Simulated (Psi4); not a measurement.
# BLYP/cc-pVDZ run of C3H10Si (trimethylsilane), part 2 of 2

Psi4 1.11. The steps go on from the part before.

## Step 3: The distorted shape, same level

Input file c3h10si.xyz:

```xyz
14
C3H10Si
C     -1.049487     1.247157    -1.246466
Si    -0.338800    -0.014600     0.348900
C      1.239400     0.684100     1.077800
C     -0.051300    -1.756700    -0.277600
H     -1.980787     0.861757    -1.668966
H     -1.238587     2.263257    -0.891166
H     -0.314287     1.305857    -2.053966
H     -1.379500    -0.059300     1.420400
H      2.029000     0.733500     0.322800
H      1.601800     0.063500     1.901200
H      1.081800     1.694100     1.464300
H     -0.968800    -2.184000    -0.689800
H      0.706900    -1.767300    -1.065700
H      0.291900    -2.413100     0.526000
```

Input file run.py:

```python
import psi4

psi4.set_memory(1600000000)
psi4.set_num_threads(1)
psi4.set_output_file('psi4.out', False)

with open('c3h10si.xyz') as f:
    atoms = ''.join(f.readlines()[2:])
mol = psi4.geometry('0 1\n' + atoms + 'symmetry c1\nno_reorient\nno_com')

psi4.set_options({
    'puream': True,
    'e_convergence': 1e-09,
    'd_convergence': 1e-08,
    'scf_type': 'pk',
    'dft_radial_points': 99,
    'dft_spherical_points': 590,
})

E = psi4.gradient('blyp/cc-pVDZ', molecule=mol)
print('gradient / Eh bohr^-1')
print(E.np.round(6))
```

Launch:

```console
$ python run.py
```

psi4.out:

```text
Psi4 1.11 release

gradient() will perform analytic gradient computation.

   => Loading Basis Set <=

    Name: CC-PVDZ
    Role: ORBITAL
    Keyword: BASIS

         ---------------------------------------------------------
                                   SCF
                              RKS Reference
                        1 Threads,   1525 MiB Core
         ---------------------------------------------------------

  ==> Geometry <==

    Molecular point group: c1
    Full point group: C1

    Geometry (in Angstrom), charge = 0, multiplicity = 1:

       Center              X                  Y                   Z               Mass
    ------------   -----------------  -----------------  -----------------  -----------------
         C           -1.049487000000     1.247157000000    -1.246466000000    12.000000000000
         SI          -0.338800000000    -0.014600000000     0.348900000000    27.976926534650
         C            1.239400000000     0.684100000000     1.077800000000    12.000000000000
         C           -0.051300000000    -1.756700000000    -0.277600000000    12.000000000000
         H           -1.980787000000     0.861757000000    -1.668966000000     1.007825032230
         H           -1.238587000000     2.263257000000    -0.891166000000     1.007825032230
         H           -0.314287000000     1.305857000000    -2.053966000000     1.007825032230
         H           -1.379500000000    -0.059300000000     1.420400000000     1.007825032230
         H            2.029000000000     0.733500000000     0.322800000000     1.007825032230
         H            1.601800000000     0.063500000000     1.901200000000     1.007825032230
         H            1.081800000000     1.694100000000     1.464300000000     1.007825032230
         H           -0.968800000000    -2.184000000000    -0.689800000000     1.007825032230
         H            0.706900000000    -1.767300000000    -1.065700000000     1.007825032230
         H            0.291900000000    -2.413100000000     0.526000000000     1.007825032230

  Running in c1 symmetry.

  Rotational constants: A =      0.17489  B =      0.14997  C =      0.09546 [cm^-1]
  Rotational constants: A =   5243.05333  B =   4495.83924  C =   2861.92814 [MHz]
  Nuclear repulsion =  169.593818874540688

  Charge       = 0
  Multiplicity = 1
  Electrons    = 42
  Nalpha       = 21
  Nbeta        = 21

  ==> Algorithm <==

  SCF Algorithm Type is PK.
  DIIS enabled.
  MOM disabled.
  Fractional occupation disabled.
  Guess Type is SAD.
  Energy threshold   = 1.00e-09
  Density threshold  = 1.00e-08
  Integral threshold = 1.00e-12

  ==> Primary Basis <==

  Basis Set: CC-PVDZ
    Blend: CC-PVDZ
    Number of shells: 56
    Number of basis functions: 110
    Number of Cartesian functions: 114
    Spherical Harmonics?: true
    Max angular momentum: 2

  ==> DFT Potential <==

   => LibXC <=

    Version 7.1.2

   => Composite Functional: BLYP <=

    BLYP GGA Exchange-Correlation Functional

    Deriv               =              1
    GGA                 =           TRUE
    Meta                =          FALSE

    Exchange Hybrid     =          FALSE
    MP2 Hybrid          =          FALSE

   => Exchange Functionals <=

    1.0000     XC_GGA_X_B88

   => Correlation Functionals <=

    1.0000     XC_GGA_C_LYP

   => LibXC Density Thresholds  <==

    XC_GGA_C_LYP:  1.00E-14
    XC_GGA_X_B88:  1.00E-15

   => Molecular Quadrature <=

    Radial Scheme          =       TREUTLER
    Pruning Scheme         =           NONE
    Nuclear Scheme         =       TREUTLER

    Blocking Scheme        =         OCTREE
    BS radius alpha        =              1
    Pruning alpha          =              1
    Radial Points          =             99
    Spherical Points       =            590
    Total Points           =         768615
    Total Blocks           =           5341
    Max Points             =            256
    Max Functions          =            110
    Weights Tolerance      =       1.00E-15

  ==> Integral Setup <==

  Using in-core PK algorithm.
   Calculation information:
      Number of atoms:                  14
      Number of AO shells:              56
      Number of primitives:            166
      Number of atomic orbitals:       114
      Number of basis functions:       110

      Integral cutoff                 1.00e-12
      Number of threads:                 1

  Performing in-core PK
  Using 37277130 doubles for integral storage.
  We computed 1225656 shell quartets total.
  Whereas there are 1274406 unique shell quartets.

  ==> DiskJK: Disk-Based J/K Matrices <==

    J tasked:                  Yes
    K tasked:                   No
    wK tasked:                  No
    Memory [MiB]:             1117
    Schwarz Cutoff:          1E-12

  Cached 1.4% of DFT collocation blocks in 0.027 [GiB].

  Minimum eigenvalue in the overlap matrix is 5.3832373653E-03.
  Reciprocal condition number of the overlap matrix is 1.0133935812E-03.
    Using symmetric orthogonalization.

  ==> Pre-Iterations <==

  SCF Guess: Superposition of Atomic Densities via on-the-fly atomic UHF (no occupation information).

   -------------------------
    Irrep   Nso     Nmo
   -------------------------
     A        110     110
   -------------------------
    Total     110     110
   -------------------------

  ==> Iterations <==

                        Total Energy        Delta E     RMS |[F,P]|

   @RKS iter SAD:  -408.85894253197307   -4.08859e+02   0.00000e+00
   @RKS iter   1:  -408.87735112793689   -1.84086e-02   1.14737e-02 ADIIS/DIIS
   @RKS iter   2:  -407.74060502931798    1.13675e+00   1.55113e-02 ADIIS/DIIS
   @RKS iter   3:  -409.72167218361562   -1.98107e+00   1.03756e-03 ADIIS/DIIS
   @RKS iter   4:  -409.72796250187827   -6.29032e-03   7.14743e-04 ADIIS/DIIS
   @RKS iter   5:  -409.73179554120770   -3.83304e-03   2.25044e-04 ADIIS/DIIS
   @RKS iter   6:  -409.73214158356768   -3.46042e-04   4.93670e-05 DIIS
   @RKS iter   7:  -409.73215924427882   -1.76607e-05   6.85831e-06 DIIS
   @RKS iter   8:  -409.73215966267469   -4.18396e-07   2.44881e-06 DIIS
   @RKS iter   9:  -409.73215971493920   -5.22645e-08   3.91990e-07 DIIS
   @RKS iter  10:  -409.73215971617691   -1.23771e-09   4.64770e-08 DIIS
   @RKS iter  11:  -409.73215971619595   -1.90425e-11   1.20532e-08 DIIS
   @RKS iter  12:  -409.73215971619652   -5.68434e-13   2.31155e-09 DIIS
  Energy and wave function converged.

  ==> Post-Iterations <==

   Electrons on quadrature grid:
      Ntotal   =   41.9999948213 ; deviation = -5.179e-06

    Orbital Energies [Eh]
    ---------------------

    Doubly Occupied:

       1A    -65.487402     2A     -9.904764     3A     -9.903160
       4A     -9.903154     5A     -5.051310     6A     -3.471059
       7A     -3.470346     8A     -3.470019     9A     -0.632843
      10A     -0.607173    11A     -0.590204    12A     -0.418879
      13A     -0.361925    14A     -0.357725    15A     -0.346141
      16A     -0.341713    17A     -0.329794    18A     -0.326937
      19A     -0.266629    20A     -0.262597    21A     -0.236365

    Virtual:

      22A      0.031062    23A      0.039550    24A      0.050902
      25A      0.079366    26A      0.086783    27A      0.100060
      28A      0.106146    29A      0.106494    30A      0.119189
      31A      0.122127    32A      0.128419    33A      0.132426
      34A      0.141578    35A      0.288415    36A      0.291918
      37A      0.294836    38A      0.331473    39A      0.336364
      40A      0.404751    41A      0.458019    42A      0.462417
      43A      0.473040    44A      0.505330    45A      0.505737
      46A      0.516425    47A      0.517599    48A      0.527520
      49A      0.542313    50A      0.573551    51A      0.584414
      52A      0.602332    53A      0.607511    54A      0.628476
      55A      0.635340    56A      0.652060    57A      0.675398
      58A      0.693264    59A      0.695062    60A      0.703600
      61A      0.804247    62A      0.833968    63A      0.922659
      64A      0.949426    65A      0.965903    66A      1.061838
      67A      1.090582    68A      1.110725    69A      1.125167
      70A      1.149260    71A      1.236463    72A      1.371871
      73A      1.372077    74A      1.384445    75A      1.439118
      76A      1.446066    77A      1.473887    78A      1.539513
      79A      1.543380    80A      1.577658    81A      1.590873
      82A      1.596109    83A      1.610201    84A      1.620230
      85A      1.627803    86A      1.645666    87A      1.664985
      88A      1.669668    89A      1.669827    90A      1.785860
      91A      1.799565    92A      1.886575    93A      1.924985
      94A      1.927785    95A      1.939897    96A      2.051780
      97A      2.066887    98A      2.091367    99A      2.113755
     100A      2.115843   101A      2.154655   102A      2.343669
     103A      2.358459   104A      2.363995   105A      2.386584
     106A      2.386860   107A      2.398351   108A      2.406166
     109A      2.415586   110A      2.428845

    Final Occupation by Irrep:
              A
    DOCC [    21 ]
    NA   [    21 ]
    NB   [    21 ]

  @RKS Final Energy:  -409.73215971619652

   => Energetics <=

    Nuclear Repulsion Energy =            169.5938188745406876
    One-Electron Energy =                -897.9579679298451538
    Two-Electron Energy =                 359.4332507061353112
    DFT Exchange-Correlation Energy =     -40.8012613670274149
    Empirical Dispersion Energy =           0.0000000000000000
    VV10 Nonlocal Energy =                  0.0000000000000000
    Total Energy =                       -409.7321597161965201

Computation Completed

Properties will be evaluated at   0.000000,   0.000000,   0.000000 [a0]

Properties computed using the SCF density matrix

 Multipole Moments:

 ------------------------------------------------------------------------------------
     Multipole            Electronic (a.u.)      Nuclear  (a.u.)        Total (a.u.)
 ------------------------------------------------------------------------------------

 L = 1.  Multiply by 2.5417464519 to convert [e a0] to [Debye]
 Dipole X            :          7.9778067           -7.7140189            0.2637878
 Dipole Y            :         -2.6595817            2.5345252           -0.1250565
 Dipole Z            :         -2.8079555            2.7818772           -0.0260784
 Magnitude           :                                                    0.2930925

 ------------------------------------------------------------------------------------

	total time  =         67 seconds =       1.12 minutes

         ------------------------------------------------------------
                                   SCF GRAD
         ------------------------------------------------------------

  ==> Geometry <==

    Molecular point group: c1
    Full point group: C1

    Geometry (in Angstrom), charge = 0, multiplicity = 1:

       Center              X                  Y                   Z               Mass
    ------------   -----------------  -----------------  -----------------  -----------------
         C           -1.049487000000     1.247157000000    -1.246466000000    12.000000000000
         SI          -0.338800000000    -0.014600000000     0.348900000000    27.976926534650
         C            1.239400000000     0.684100000000     1.077800000000    12.000000000000
         C           -0.051300000000    -1.756700000000    -0.277600000000    12.000000000000
         H           -1.980787000000     0.861757000000    -1.668966000000     1.007825032230
         H           -1.238587000000     2.263257000000    -0.891166000000     1.007825032230
         H           -0.314287000000     1.305857000000    -2.053966000000     1.007825032230
         H           -1.379500000000    -0.059300000000     1.420400000000     1.007825032230
         H            2.029000000000     0.733500000000     0.322800000000     1.007825032230
         H            1.601800000000     0.063500000000     1.901200000000     1.007825032230
         H            1.081800000000     1.694100000000     1.464300000000     1.007825032230
         H           -0.968800000000    -2.184000000000    -0.689800000000     1.007825032230
         H            0.706900000000    -1.767300000000    -1.065700000000     1.007825032230
         H            0.291900000000    -2.413100000000     0.526000000000     1.007825032230

  Nuclear repulsion =  169.593818874540688

  ==> Basis Set <==

  Basis Set: CC-PVDZ
    Blend: CC-PVDZ
    Number of shells: 56
    Number of basis functions: 110
    Number of Cartesian functions: 114
    Spherical Harmonics?: true
    Max angular momentum: 2

  ==> DirectJKGrad: Integral-Direct SCF Gradients <==

    Gradient:                    1
    J tasked:                  Yes
    K tasked:                   No
    wK tasked:                  No
    Integrals threads:           1
    Schwarz Cutoff:          1E-12

  ==> DFT Potential <==

   => LibXC <=

    Version 7.1.2

   => Composite Functional: BLYP <=

    BLYP GGA Exchange-Correlation Functional

    Deriv               =              1
    GGA                 =           TRUE
    Meta                =          FALSE

    Exchange Hybrid     =          FALSE
    MP2 Hybrid          =          FALSE

   => Exchange Functionals <=

    1.0000     XC_GGA_X_B88

   => Correlation Functionals <=

    1.0000     XC_GGA_C_LYP

   => LibXC Density Thresholds  <==

    XC_GGA_C_LYP:  1.00E-14
    XC_GGA_X_B88:  1.00E-15

   => Molecular Quadrature <=

    Radial Scheme          =       TREUTLER
    Pruning Scheme         =           NONE
    Nuclear Scheme         =       TREUTLER

    Blocking Scheme        =         OCTREE
    BS radius alpha        =              1
    Pruning alpha          =              1
    Radial Points          =             99
    Spherical Points       =            590
    Total Points           =         768615
    Total Blocks           =           5341
    Max Points             =            256
    Max Functions          =            110
    Weights Tolerance      =       1.00E-15

  -Total Gradient:
     Atom            X                  Y                   Z
    ------   -----------------  -----------------  -----------------
       1       -0.015215208197     0.026764804084    -0.033745953343
       2        0.020058789702    -0.028948390197     0.033013168139
       3        0.000299057209    -0.002383380116     0.001912076828
       4        0.001038415651    -0.000913840154     0.002778333494
       5        0.008931640369     0.006422380079     0.001735584821
       6        0.000843403613    -0.008805371023    -0.006715537010
       7       -0.009068752619     0.001542740907     0.005860121103
       8        0.005072236604    -0.001100653346    -0.002851487791
       9       -0.007990024518    -0.000719072353     0.007085136877
      10       -0.003220257560     0.006708272085    -0.008418993977
      11        0.001120160214    -0.010021459310    -0.003937099510
      12        0.008863772370     0.004605228614     0.004189842882
      13       -0.007293530993     0.000552531827     0.007758011830
      14       -0.003440883256     0.006296966718    -0.008663448246

	total time  =         32 seconds =       0.53 minutes
```

Standard output:

```text
gradient / Eh bohr^-1
[[-0.015215  0.026765 -0.033746]
 [ 0.020059 -0.028948  0.033013]
 [ 0.000299 -0.002383  0.001912]
 [ 0.001038 -0.000914  0.002778]
 [ 0.008932  0.006422  0.001736]
 [ 0.000843 -0.008805 -0.006716]
 [-0.009069  0.001543  0.00586 ]
 [ 0.005072 -0.001101 -0.002851]
 [-0.00799  -0.000719  0.007085]
 [-0.00322   0.006708 -0.008419]
 [ 0.00112  -0.010021 -0.003937]
 [ 0.008864  0.004605  0.00419 ]
 [-0.007294  0.000553  0.007758]
 [-0.003441  0.006297 -0.008663]]
```

It took 100 s on 1 thread of Intel Xeon Platinum 8259CL at 2.50GHz (Skylake/Cascade Lake), shared host; peak memory 0.67 GiB.

## Step 4: Summary of results

The summary covers parts 1 to 2.

Level: BLYP/cc-pVDZ.

| quantity | value |
| --- | --- |
| first shape: total energy | -409.74377 Eh |
| first shape: dipole moment | 0.63 D |
| first shape: HOMO energy | -6.96 eV |
| first shape: LUMO energy | 0.93 eV |
| first shape: HOMO–LUMO gap | 7.89 eV |
| first shape: largest force on an atom | 0.570 eV/Å |
| distorted shape: total energy | -409.73216 Eh |
| distorted shape: dipole moment | 0.74 D |
| distorted shape: HOMO energy | -6.43 eV |
| distorted shape: LUMO energy | 0.85 eV |
| distorted shape: HOMO–LUMO gap | 7.28 eV |
| distorted shape: largest force on an atom | 2.482 eV/Å |
| energy change with the C1–Si2 bond stretched from 1.874 to 2.155 Å | 0.316 eV |

**Reading.** With the C1–Si2 bond stretched from 1.874 to 2.155 Å the energy rises by 0.32 eV (7.3 kcal/mol). The first shape isn't relaxed at this level, so the change isn't measured from a minimum. The largest force (first shape) is 0.57 eV/Å: the shape isn't a stationary point for this species at this level.
